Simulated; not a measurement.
# ZrB2: a trial structure relaxed

Where does ZrB2 go from the start given, MoSi2 (C11b) type (I4/mmm, No. 139)?

Program: an electronic-structure code. Level of theory: DFT r2SCAN, scalar-relativistic, plane waves, PAW. These are calculated values, not measurements.

**1. The structure to begin with**

The structure is tetragonal, space group I4/mmm (No. 139). The conventional cell has a = 2.914 Å, b = 2.914 Å, c = 7.148 Å, α = 90.00°, β = 90.00°, γ = 90.00°. Around Zr (site symmetry 4/mmm) lie 10 B at 2.37 to 2.39 Å. B (site symmetry 4mm) is surrounded by 5 B at 2.36 to 2.39 Å and 5 Zr at 2.37 to 2.39 Å.

As a file:

```xyz
3
Lattice="-1.4569 1.4569 3.5740 1.4569 -1.4569 3.5740 1.4569 1.4569 -3.5740" Properties=species:S:1:pos:R:3 pbc="T T T"
Zr    0.0000    0.0000    0.0000
B     0.0000    0.0000    4.7534
B     0.0000    0.0000    2.3946
```

**2. Probe: one point at the start**

input.yaml

```yaml
crystal:
  lattice:
    - [-1.4569196309, 1.4569196309, 3.5740059695]
    - [1.4569196309, -1.4569196309, 3.5740059695]
    - [1.4569196309, 1.4569196309, -3.5740059695]
  atoms:
    - { symbol: Zr, position: [0.0, 0.0, 0.0] }
    - { symbol: B, position: [0.665, 0.665, 0.0] }
    - { symbol: B, position: [0.335, 0.335, 0.0] }
basis:
  ecutwfc: 500
kpoints:
  mp_grid: { grid: [8, 8, 8] }
hamiltonian:
  xc: r2scan
scf:
  occupations: { method: gaussian, width: 0.1 }
  lower_state_search: "off"
output:
  forces: true
  stress: true
  eigenvalues: true
```

On the command line:

```bash
$ dft run input.yaml --threads 1 --pin off --max-ram 2560MiB --backend cpu --events-out ev --progress --plain --runs-dir out
```

Log, shortened:

```text
Warning: RAYON_NUM_THREADS=1 ignored (pool sized by the plan → 1); use --threads N
[...]
Pseudopotentials: kind: paw
Pseudopotential: Zr, paw, valence charge 12, recommended cutoff 500 eV (meta_gga), Zr.paw
Pseudopotential: B, paw, valence charge 3, recommended cutoff 500 eV (meta_gga), B.paw
Functional definition: r2SCAN
[...]
Crystal: 3 atoms, lattice volume = 30.345 Å³
Basis set: ecut = 500 eV, 769 PW (Γ), FFT grids on a1+a3, a2+a3, a3, exchange–correlation on 96×96×128 points (64 copies of the dense FFT grid, shifted against one another)
Bands: 13, of which v1, the nominal top of the filled ones, is band 9 counted from 1 (8 counted from 0)
Symmetry: 16 space group operations
Space group: I4/mmm (ITA 139), of the structure as read, at distance tolerance 3.1e-5 Å
k-points: 59 of 512
[...]
SCF iter   1: F=-4504.204413 eV  HF=-4504.136155 eV  |F-HF|=6.83e-2  |Δ(HF+E_count)|=         —  Δρ=9.63e-3  dr2=2.45e-2  dr2_τ=1.36e-1  ethr=1.77e-3  ⟨swp⟩=5.1  Hψ=4533  notcnv=0
[...]
SCF iter   6: F=-4504.219947 eV  HF=-4504.219947 eV  |F-HF|=1.12e-7  |Δ(HF+E_count)|=   2.49e-6  Δρ=1.84e-5  dr2=6.32e-8  dr2_τ=3.38e-9  ethr=5.56e-10  ⟨swp⟩=3.6  Hψ=3289  notcnv=0
[...]
SCF converged after 6 iterations
Free energy (F): -4504.219947 eV
[...]
E sigma→0 (E₀):  -4504.215119 eV
Entropy (-TS):   -0.009655 eV (-3.218 meV/atom)
Fermi energy:    15.491907 eV
[...]
--- Forces (eV/Å), atoms counted from 1 ---
  atom   1  Zr     0.00000000     0.00000000     0.00000000
  atom   2  B      0.00000000    -0.00000000     1.71327393
  atom   3  B     -0.00000000     0.00000000    -1.71327393
[...]
--- Stress (GPa, compression-positive) ---
       48.079784       0.000000       0.000000
        0.000000      48.079784      -0.000000
        0.000000       0.000000      21.022117
  P = ⅓ Tr σ = 39.0606 GPa (390.606 kbar)
--- Band table (eV; the first three rows and the last of 59) ---
  k-point 0: bands = ["-33.5867", "-11.1998", "-10.4988", "-10.4988", "3.1938", "9.6611", "14.2505", "14.4617", "14.4617", "14.5026", "21.0600", "21.0600", "21.3924"]
[...]
```

Run time: 8.4 s. Hardware: 1 thread of an x86-64 CPU, shared host; peak memory 0.42 GiB.

From the probe: pressure 39.1 GPa, largest force 1.71 eV/Å, gap on this mesh none (metal). With stress or forces this large, a rough relaxation on a coarse mesh goes ahead of the careful one.

**3. A loose first relaxation**

input.yaml, as its differences from that of step 2:

```diff
@@ -22 +22,6 @@
   eigenvalues: true
+relax:
+  adjacent_minimum: "off"
+  f_tol: 0.04
+  max_steps: 70
+  cell: { stress_tol: 0.4 }
```

On the command line:

```bash
$ dft run input.yaml --threads 1 --pin off --max-ram 2560MiB --backend cpu --events-out ev --progress --plain --runs-dir out
```

Log:

```text
Warning: RAYON_NUM_THREADS=1 ignored (pool sized by the plan → 1); use --threads N
basis.fft_grid_basis auto: the FFT boxes are laid along the combinations [[1, 0, 1], [0, 1, 1], [0, 0, 1]] of the cell's own vectors, 2.914, 2.914 and 4.125 Å long. The dense box has 24×24×32 points. Along the cell's own vectors, as sized, it would have 32×32×32, 1.78 times as many. Of the 16 symmetry operations that the crystal satisfies within crystal.symmetry.tolerance (time reversal apart; of a slab, those that keep its plane) the dense box along the cell's own vectors carries 16, and the one as laid loses 12 of those. basis.fft_grid_basis: typed keeps the cell's own vectors: state it where this run's energies or levels are differenced outside the engine with another run's, or held beside a run that keeps those vectors.
Engine: dft, x86_64-unknown-linux-gnu
[... 4 set-up lines as earlier in the session ...]
  parameter k0 = 0.174
  parameter k1 = 0.065
  parameter a1 = 4.9479
  exchange = r2scan_x(k0 = k0, k1 = k1, a1 = a1)
  correlation = r2scan_c
Crystal: 3 atoms, lattice volume = 30.345 Å³
Basis set: ecut = 500 eV, 769 PW (Γ), FFT grids on a1+a3, a2+a3, a3, exchange–correlation on 96×96×128 points (64 copies of the dense FFT grid, shifted against one another)
Bands: 13, of which v1, the nominal top of the filled ones, is band 9 counted from 1 (8 counted from 0)
[... 2 set-up lines as earlier in the session ...]
k-points: 59 of 512
Non-local potential: Zr, projectors of the file, l = 0: 3, l = 1: 2, l = 2: 2, l = 3: 2
Non-local potential: B, projectors of the file, l = 0: 2, l = 1: 2, l = 2: 1
PAW form: soft (Blöchl's): semilocal exchange-correlation on the pseudo side does not see the compensation charge
PAW frozen core: Zr, regenerated for the run's functional (the file was generated under x = pbe(κ = 0.804, μ = 0.2195149727645171), c = pbe(β = 0.06672455060314922))
PAW frozen core: B, regenerated for the run's functional (the file was generated under x = pbe(κ = 0.804, μ = 0.2195149727645171), c = pbe(β = 0.06672455060314922))
PAW one-centre angular grid: Zr, 590 points (default); XC on 160 Gauss nodes
PAW one-centre angular grid: B, 302 points (default); XC on 160 Gauss nodes
Initial density: superposition of atomic densities (neutral atoms: chi_scale 0, normalization atom), corrected by the library's trained network
Initial wavefunctions: pseudopotential atomic-orbital guess
Functional: x = r2scan, c = r2scan; τ floored in thin density (d = 2e-4 eV/Å³)
SCF iter   1: F=-4504.204413 eV  HF=-4504.136155 eV  |F-HF|=6.83e-2  |Δ(HF+E_count)|=         —  Δρ=9.63e-3  dr2=2.45e-2  dr2_τ=1.36e-1  ethr=1.77e-3  ⟨swp⟩=5.1  Hψ=4533  notcnv=0
preconditioner: auto → Kerker (q_TF=auto, 2.501 Å⁻¹)  [metal: Δε(μ)=0.006 eV  Ē_g=7.723 eV  σ=0.100 eV  W_gap=0.03  n_scr=10 (ndim 8)  ℏωp=21.3 eV  f_vac=0.000  D(μ)=1.68/eV (n_scr^D=14)]
SCF iter   2: F=-4504.218513 eV  HF=-4504.216822 eV  |F-HF|=1.69e-3  |Δ(HF+E_count)|=   8.07e-2  Δρ=5.22e-3  dr2=5.99e-3  dr2_τ=4.08e-4  ethr=1.36e-4  ⟨swp⟩=2.1  Hψ=2164  notcnv=0  defer=5
SCF iter   3: F=-4504.219748 eV  HF=-4504.219834 eV  |F-HF|=8.62e-5  |Δ(HF+E_count)|=   3.01e-3  Δρ=1.65e-3  dr2=7.54e-4  dr2_τ=1.03e-4  ethr=3.33e-5  ⟨swp⟩=2.4  Hψ=1290  notcnv=0  defer=5
SCF iter   4: F=-4504.219939 eV  HF=-4504.219916 eV  |F-HF|=2.32e-5  |Δ(HF+E_count)|=   8.17e-5  Δρ=3.17e-4  dr2=2.46e-5  dr2_τ=5.82e-7  ethr=4.19e-6  ⟨swp⟩=2.0  Hψ=1270  notcnv=0  defer=5
SCF iter   5: F=-4504.219947 eV  HF=-4504.219945 eV  |F-HF|=2.01e-6  |Δ(HF+E_count)|=   2.90e-5  Δρ=8.17e-5  dr2=1.28e-6  dr2_τ=2.42e-8  ethr=1.37e-7  ⟨swp⟩=2.0  Hψ=1054  notcnv=0  defer=5
SCF iter   6: F=-4504.219947 eV  HF=-4504.219947 eV  |F-HF|=1.12e-7  |Δ(HF+E_count)|=   2.49e-6  Δρ=1.84e-5  dr2=6.32e-8  dr2_τ=3.38e-9  ethr=5.56e-10  ⟨swp⟩=3.6  Hψ=3288  notcnv=0
SCF 1 converged in 6 iterations: F = -4504.219947 eV  dr2 = 6.32e-8
relax step   1: F+E_penalty+E_count = -4504.21994719 eV  Δ(F+E_penalty+E_count) = +0.000e0 eV  max|allowed force component| = 1.713e0 eV/Å  Δτ_max = 0.0000 Å  P = +39.061 GPa  Ω = 30.345 Å³  (6 SCF iters, dr2 threshold 1.00e-7 eV, accepted)
Crystal: 3 atoms, lattice volume = 33.893 Å³
Basis set: ecut = 500 eV, 857 PW (Γ), FFT grids on a1+a3, a2+a3, a3, exchange–correlation on 96×96×128 points (64 copies of the dense FFT grid, shifted against one another)
Initial density: handed on by an earlier stage of this run
Initial wavefunctions: those handed on with the density
iter 1 solved again at ethr=1.41e-3 eV; its pass at ethr=3.10e-3 eV (dr2=2.54e-1 eV) is discarded
SCF iter   1: F=-4504.851080 eV  HF=-4504.812986 eV  |F-HF|=3.81e-2  |Δ(HF+E_count)|=         —  Δρ=1.83e-2  dr2=2.55e-1  dr2_τ=1.92e-1  ethr=1.41e-3  ⟨swp⟩=1.0  Hψ=6076  notcnv=0
preconditioner: auto → Kerker (q_TF=auto, 2.455 Å⁻¹)  [metal: Δε(μ)=0.042 eV  Ē_g=7.163 eV  σ=0.100 eV  W_gap=0.23  n_scr=10 (ndim 8)  ℏωp=20.2 eV  f_vac=0.000  D(μ)=1.82/eV (n_scr^D=14)]
SCF iter   2: F=-4504.989357 eV  HF=-4505.013232 eV  |F-HF|=2.39e-2  |Δ(HF+E_count)|=   2.00e-1  Δρ=8.95e-3  dr2=4.44e-2  dr2_τ=2.50e-3  ethr=1.41e-3  ⟨swp⟩=2.3  Hψ=1574  notcnv=0
SCF iter   3: F=-4505.001143 eV  HF=-4505.005685 eV  |F-HF|=4.54e-3  |Δ(HF+E_count)|=   7.55e-3  Δρ=3.34e-3  dr2=7.71e-3  dr2_τ=3.88e-4  ethr=2.47e-4  ⟨swp⟩=1.8  Hψ=1385  notcnv=0
SCF iter   4: F=-4505.004196 eV  HF=-4505.004220 eV  |F-HF|=2.44e-5  |Δ(HF+E_count)|=   1.47e-3  Δρ=8.95e-4  dr2=3.08e-4  dr2_τ=4.99e-6  ethr=4.28e-5  ⟨swp⟩=2.0  Hψ=1299  notcnv=0
SCF iter   5: F=-4505.004318 eV  HF=-4505.004311 eV  |F-HF|=6.99e-6  |Δ(HF+E_count)|=   9.04e-5  Δρ=1.87e-4  dr2=7.44e-6  dr2_τ=5.07e-7  ethr=1.71e-6  ⟨swp⟩=2.1  Hψ=1375  notcnv=0
SCF iter   6: F=-4505.004320 eV  HF=-4505.004320 eV  |F-HF|=3.64e-7  |Δ(HF+E_count)|=   9.02e-6  Δρ=3.52e-5  dr2=2.71e-7  dr2_τ=7.50e-8  ethr=1.67e-9  ⟨swp⟩=4.6  Hψ=4399  notcnv=0
SCF iter   7: F=-4505.004320 eV  HF=-4505.004320 eV  |F-HF|=5.97e-8  |Δ(HF+E_count)|=   4.23e-7  Δρ=1.24e-5  dr2=3.60e-8  dr2_τ=1.32e-9  ethr=1.51e-9  ⟨swp⟩=3.0  Hψ=2766  notcnv=0
SCF 2 converged in 7 iterations: F = -4505.004320 eV  dr2 = 3.60e-8
relax step   2: F+E_penalty+E_count = -4505.00432007 eV  Δ(F+E_penalty+E_count) = -7.844e-1 eV  max|allowed force component| = 8.163e-1 eV/Å  Δτ_max = 0.0521 Å  P = +12.085 GPa  Ω = 33.893 Å³  energy of the carried Pulay correction = -1.601e-3 eV  (7 SCF iters, dr2 threshold 3.00e-7 eV, accepted)
Crystal: 3 atoms, lattice volume = 36.231 Å³
Basis set: ecut = 500 eV, 925 PW (Γ), FFT grids on a1+a3, a2+a3, a3, exchange–correlation on 96×96×128 points (64 copies of the dense FFT grid, shifted against one another)
iter 1 solved again at ethr=1.21e-3 eV; its pass at ethr=3.10e-3 eV (dr2=2.19e-1 eV) is discarded
SCF iter   1: F=-4505.276929 eV  HF=-4505.314120 eV  |F-HF|=3.72e-2  |Δ(HF+E_count)|=         —  Δρ=1.86e-2  dr2=2.21e-1  dr2_τ=9.93e-2  ethr=1.21e-3  ⟨swp⟩=1.0  Hψ=6154  notcnv=0
preconditioner: auto → Kerker (q_TF=auto, 2.428 Å⁻¹)  [metal: Δε(μ)=0.044 eV  Ē_g=6.970 eV  σ=0.100 eV  W_gap=0.25  n_scr=10 (ndim 8)  ℏωp=19.5 eV  f_vac=0.000  D(μ)=1.30/eV (n_scr^D=10)]
SCF iter   2: F=-4505.376530 eV  HF=-4505.397956 eV  |F-HF|=2.14e-2  |Δ(HF+E_count)|=   8.38e-2  Δρ=9.57e-3  dr2=4.36e-2  dr2_τ=1.53e-3  ethr=1.21e-3  ⟨swp⟩=2.2  Hψ=1530  notcnv=0
SCF iter   3: F=-4505.387651 eV  HF=-4505.390101 eV  |F-HF|=2.45e-3  |Δ(HF+E_count)|=   7.85e-3  Δρ=2.86e-3  dr2=4.76e-3  dr2_τ=2.99e-4  ethr=2.42e-4  ⟨swp⟩=1.9  Hψ=1335  notcnv=0
SCF iter   4: F=-4505.389332 eV  HF=-4505.389310 eV  |F-HF|=2.24e-5  |Δ(HF+E_count)|=   7.92e-4  Δρ=6.63e-4  dr2=1.74e-4  dr2_τ=3.49e-6  ethr=2.65e-5  ⟨swp⟩=2.1  Hψ=1335  notcnv=0
SCF iter   5: F=-4505.389390 eV  HF=-4505.389387 eV  |F-HF|=3.20e-6  |Δ(HF+E_count)|=   7.70e-5  Δρ=1.24e-4  dr2=4.43e-6  dr2_τ=4.11e-7  ethr=9.68e-7  ⟨swp⟩=2.0  Hψ=1087  notcnv=0
SCF iter   6: F=-4505.389391 eV  HF=-4505.389391 eV  |F-HF|=6.33e-8  |Δ(HF+E_count)|=   4.08e-6  Δρ=2.95e-5  dr2=3.88e-7  dr2_τ=2.83e-8  ethr=1.67e-9  ⟨swp⟩=7.0  Hψ=4123  notcnv=0
SCF iter   7: F=-4505.389391 eV  HF=-4505.389391 eV  |F-HF|=5.09e-10  |Δ(HF+E_count)|=   1.78e-7  Δρ=9.14e-6  dr2=3.74e-8  dr2_τ=9.91e-10  ethr=1.67e-9  ⟨swp⟩=4.2  Hψ=2552  notcnv=0
the search or the solves at the SCF's close seem to have found levels that the self-consistency loop had missed (the run counts 1). By its estimate they hold under 1e-12 electrons; where the run keeps them, the occupations were computed again with them
SCF 3 converged in 7 iterations: F = -4505.389391 eV  dr2 = 3.74e-8
relax step   3: F+E_penalty+E_count = -4505.38939082 eV  Δ(F+E_penalty+E_count) = -3.851e-1 eV  max|allowed force component| = 7.692e-1 eV/Å  Δτ_max = 0.0251 Å  P = +1.208 GPa  Ω = 36.231 Å³  energy of the carried Pulay correction = -2.563e-3 eV  (7 SCF iters, dr2 threshold 3.00e-7 eV, accepted)
[... from here on, the SCF cycles and remarks between the steps are left out ...]
relax step   4: F+E_penalty+E_count = -4505.97111855 eV  Δ(F+E_penalty+E_count) = -5.817e-1 eV  max|allowed force component| = 2.863e0 eV/Å  Δτ_max = 0.0527 Å  P = -2.548 GPa  Ω = 37.427 Å³  energy of the carried Pulay correction = -3.030e-3 eV  (7 SCF iters, dr2 threshold 3.00e-7 eV, accepted)
relax step   5: F+E_penalty+E_count = -4506.62793576 eV  Δ(F+E_penalty+E_count) = -6.568e-1 eV  max|allowed force component| = 4.376e0 eV/Å  Δτ_max = 0.0740 Å  P = -4.290 GPa  Ω = 38.311 Å³  energy of the carried Pulay correction = -3.365e-3 eV  (8 SCF iters, dr2 threshold 3.00e-7 eV, accepted)
relax step   6: F+E_penalty+E_count = -4507.72053520 eV  Δ(F+E_penalty+E_count) = -1.093e0 eV  max|allowed force component| = 2.569e0 eV/Å  Δτ_max = 0.1656 Å  P = +2.465 GPa  Ω = 37.586 Å³  energy of the carried Pulay correction = -3.091e-3 eV  (7 SCF iters, dr2 threshold 3.00e-7 eV, accepted)
relax step   7: F+E_penalty+E_count = -4507.48925214 eV  Δ(F+E_penalty+E_count) = +2.313e-1 eV  max|allowed force component| = 6.084e0 eV/Å  Δτ_max = 0.1657 Å  P = +22.231 GPa  Ω = 35.406 Å³  energy of the carried Pulay correction = -2.232e-3 eV  (7 SCF iters, dr2 threshold 3.00e-7 eV, rejected (line search))
relax step   8: F+E_penalty+E_count = -4507.94143363 eV  Δ(F+E_penalty+E_count) = -2.209e-1 eV  max|allowed force component| = 1.384e0 eV/Å  Δτ_max = 0.0427 Å  P = +1.455 GPa  Ω = 37.454 Å³  energy of the carried Pulay correction = -3.041e-3 eV  (8 SCF iters, accepted)
relax step   9: F+E_penalty+E_count = -4508.00465777 eV  Δ(F+E_penalty+E_count) = -6.322e-2 eV  max|allowed force component| = 4.050e-2 eV/Å  Δτ_max = 0.0433 Å  P = +0.611 GPa  Ω = 38.019 Å³  energy of the carried Pulay correction = -3.256e-3 eV  (6 SCF iters, dr2 threshold 3.00e-7 eV, accepted)
relax step  10: F+E_penalty+E_count = -4508.00573836 eV  Δ(F+E_penalty+E_count) = -1.081e-3 eV  max|allowed force component| = 9.042e-3 eV/Å  Δτ_max = 0.0039 Å  P = +0.027 GPa  Ω = 38.152 Å³  energy of the carried Pulay correction = -3.306e-3 eV  (5 SCF iters, dr2 threshold 3.00e-7 eV, accepted)
relax step  11: F+E_penalty+E_count = -4508.01998172 eV  Δ(F+E_penalty+E_count) = -1.424e-2 eV  max|allowed force component| = 6.609e-3 eV/Å  Δτ_max = 0.0000 Å  P = +0.325 GPa  Ω = 38.152 Å³  stress off target by 4.55e-1 GPa  SCF on the basis re-selected at this cell (its energy is not comparable with the rows above)  (6 SCF iters)
relax step  12: F+E_penalty+E_count = -4508.02008022 eV  Δ(F+E_penalty+E_count) = -9.850e-5 eV  max|allowed force component| = 8.015e-3 eV/Å  Δτ_max = 0.0001 Å  P = +0.042 GPa  Ω = 38.235 Å³  energy of the carried Pulay correction = -3.430e-5 eV  (5 SCF iters, dr2 threshold 3.00e-7 eV, accepted)
iter 1 solved again at ethr=4.82e-8 eV; its pass at ethr=3.10e-3 eV (dr2=8.68e-6 eV) is discarded
SCF iter   1: F=-4508.020112 eV  HF=-4508.020112 eV  |F-HF|=1.16e-8  |Δ(HF+E_count)|=         —  Δρ=7.87e-6  dr2=1.26e-8  dr2_τ=1.37e-8  ethr=4.82e-8  ⟨swp⟩=3.3  Hψ=6682  notcnv=0
preconditioner: auto → Kerker (q_TF=auto, 2.406 Å⁻¹)  [metal: Δε(μ)=0.036 eV  Ē_g=7.384 eV  σ=0.100 eV  W_gap=0.20  n_scr=10 (ndim 8)  ℏωp=19.0 eV  f_vac=0.000  D(μ)=0.89/eV (n_scr^D=2)]
SCF iter   2: F=-4508.020112 eV  HF=-4508.020112 eV  |F-HF|=4.99e-9  |Δ(HF+E_count)|=   1.83e-7  Δρ=5.22e-6  dr2=6.64e-9  dr2_τ=5.84e-10  ethr=7.01e-11  ⟨swp⟩=2.2  Hψ=1308  notcnv=0
SCF iter   3: F=-4508.020112 eV  HF=-4508.020112 eV  |F-HF|=1.08e-10  |Δ(HF+E_count)|=   6.09e-9  Δρ=1.34e-6  dr2=1.79e-10  dr2_τ=1.09e-10  ethr=1.07e-11  ⟨swp⟩=4.0  Hψ=3768  notcnv=0
SCF 13 converged in 3 iterations: F = -4508.020112 eV  dr2 = 1.79e-10
relax step  13: F+E_penalty+E_count = -4508.02011209 eV  Δ(F+E_penalty+E_count) = -3.187e-5 eV  max|allowed force component| = 8.035e-3 eV/Å  Δτ_max = 0.0000 Å  P = +0.042 GPa  Ω = 38.235 Å³  stress off target by 5.07e-2 GPa  SCF on the basis re-selected at this cell (its energy is not comparable with the rows above)  (3 SCF iters)
basis re-selected at this cell: Δ(F+E_penalty+E_count) = -3.187e-5 eV, ΔP = -0.000 GPa vs the last step (what re-selecting the basis moved, of the pressure what is left beyond the Pulay correction that the steps carried, after the strain that the cell walked since its last selection, with what the two solves' SCF thresholds leave and, on support functions, any second-order correction that the steps lacked; it is no measure of the basis error at this ecutwfc). This SCF's stress stands 5.07e-2 GPa from its target on what of the cell is left free (relax.cell.stress_tol is 4.00e-1 GPa) and its largest allowed force component is 8.04e-3 eV/Å (relax.f_tol is 4.00e-2 eV/Å): within both
SCF converged after 3 iterations
Free energy (F): -4508.020112 eV
Harris-Foulkes:  -4508.020112 eV  (|F-HF|=1.08e-10)
Internal energy: -4508.015643 eV  (E = F + TS)
E sigma→0 (E₀):  -4508.017878 eV
Entropy (-TS):   -0.004469 eV (-1.490 meV/atom)
Fermi energy:    11.412368 eV
--- Per-component energies (eV) ---
  E_band       = -99.895317
  E_kinetic    = 425.136384
  E_local      = -704.486314  (includes V_loc(G=0)·N_el)
  E_nonlocal   = 102.366715
  E_hartree    = 219.170478
  E_xc         = -217.326288
  E_vxc        = -291.509106  (∫ρ·V_xc dr)
  E_paw        = -3130.566736  (= ΣΔE_a)
  E_vpaw       = -85.814126  (= ΣTr[D̂ρ^β])
  E_aug_tail   = 0.000006  (compensation charges beyond the density's cutoff)
  E_vtau       = 16.070011  (kinetic-family band-sum trace: ∫τ·v_τ [+ j·A + Jᵃ·Aᵃ] dr)
  E_ewald      = -1202.108264
  E_core_change = -0.201626  (= ΣΔE_core)
  E_smearing   = -0.004469  (= −TS)
  E_closure    = 0.000000  (closes the sum)
  Σ components = -4508.020112   (vs F -4508.020112, Δ=0.00e0)
--- Forces (eV/Å), atoms counted from 1 ---
  atom   1  Zr     0.00000000     0.00000000     0.00000000
  atom   2  B     -0.00000000    -0.00000000     0.00803526
  atom   3  B     -0.00000000    -0.00000000    -0.00803526
  max |Σ_I F_I| component: 4.16e-17 eV/Å
--- Stress (GPa, compression-positive) ---
        0.037009      -0.000000       0.000000
       -0.000000       0.037009      -0.000000
        0.000000       0.000000       0.050677
  P = ⅓ Tr σ = 0.0416 GPa (0.416 kbar)
--- Band table (eV; the first three rows and the last of 59) ---
  k-point 0: bands = ["-38.7074", "-15.9743", "-15.9409", "-15.9409", "0.3380", "7.2069", "11.2129", "11.2129", "11.5691", "11.9245", "12.6036", "12.6036", "14.2271"]
  k-point 1: bands = ["-38.7007", "-15.9906", "-15.9800", "-15.9741", "0.7308", "7.4129", "10.1652", "10.3114", "10.6264", "10.9503", "13.6585", "13.8425", "15.4793"]
  k-point 2: bands = ["-38.6846", "-16.0998", "-16.0540", "-15.9935", "1.5805", "7.3629", "9.0608", "9.5054", "9.5371", "10.6443", "15.5940", "15.8450", "16.1635"]
  k-point 58: bands = ["-38.6942", "-16.1711", "-15.9794", "-15.9794", "1.7265", "5.6920", "10.5808", "10.8220", "10.8220", "11.7137", "14.6680", "15.1275", "15.1275"]
--- Relaxed structure (11 steps of the walk, 10 accepted, 2 SCFs on fresh bases) ---
  F+E_penalty+E_count = -4508.02011209 eV   max|allowed force component| = 8.035e-3 eV/Å   (the final SCF, on the basis selected at the relaxed cell)
  cell:  # Å, volume = 38.2350 Å³
    - [-1.7398391712215446, 1.7398391712215446, 3.1577872798990603]
    - [1.7398391712215446, -1.7398391712215446, 3.1577872798990603]
    - [1.7398391712215446, 1.7398391712215446, -3.1577872798990603]
  atoms:
    - { symbol: Zr, position: [8.089538232358223e-19, 8.089538232358223e-19, 1.5835489688533337e-35] }
    - { symbol: B, position: [0.6223560571341178, 0.6223560571341178, -1.5438775906245261e-34] }
    - { symbol: B, position: [0.37764394286588227, 0.37764394286588227, 7.748036569094212e-36] }
```

Run time: 2.2 min. Hardware: 1 thread of an x86-64 CPU, shared host; peak memory 0.47 GiB.

Step by step:

| step | E - E(step 1) (eV/cell) | largest force component (eV/Å) | pressure (GPa) | volume (Å³) |
| --- | --- | --- | --- | --- |
| 1 | 0.0000 | 1.7133 | 39.06 | 30.34 |
| 2 | -0.7844 | 0.8163 | 12.08 | 33.89 |
| 3 | -1.1694 | 0.7692 | 1.21 | 36.23 |
| 4 | -1.7512 | 2.8628 | -2.55 | 37.43 |
| 5 | -2.4080 | 4.3758 | -4.29 | 38.31 |
| 6 | -3.5006 | 2.5695 | 2.47 | 37.59 |
| 7 | -3.2693 | 6.0844 | 22.23 | 35.41 |
| 8 | -3.7215 | 1.3842 | 1.45 | 37.45 |
| 9 | -3.7847 | 0.0405 | 0.61 | 38.02 |
| 10 | -3.7858 | 0.0090 | 0.03 | 38.15 |
| 11 | -3.8000 | 0.0066 | 0.32 | 38.15 |
| 12 | -3.8001 | 0.0080 | 0.04 | 38.23 |
| 13 | -3.8002 | 0.0080 | 0.04 | 38.23 |

Step 1 is the start. Steps 11, 13 each repeat the geometry before them on a plane-wave basis chosen anew, so the energy can jump there without any move. Step 7 was tried and not accepted.

Lengths and angles in the start's conventional setting:

|  | before | after | change |
| --- | --- | --- | --- |
| a (Å) | 2.914 | 3.480 | +19.4 % |
| b (Å) | 2.914 | 3.480 | +19.4 % |
| c (Å) | 7.148 | 6.316 | -11.6 % |
| volume (Å³/atom) | 10.11 | 12.74 | +26.0 % |
| shortest distance (Å) | 2.359 | 1.545 | -34.5 % |
| space group (0.01 Å) | I4/mmm | I4/mmm | same |

The run keeps the 16 symmetry operations of the start, so it could not have lowered the symmetry.

(Part 1 of 2 ends here.)
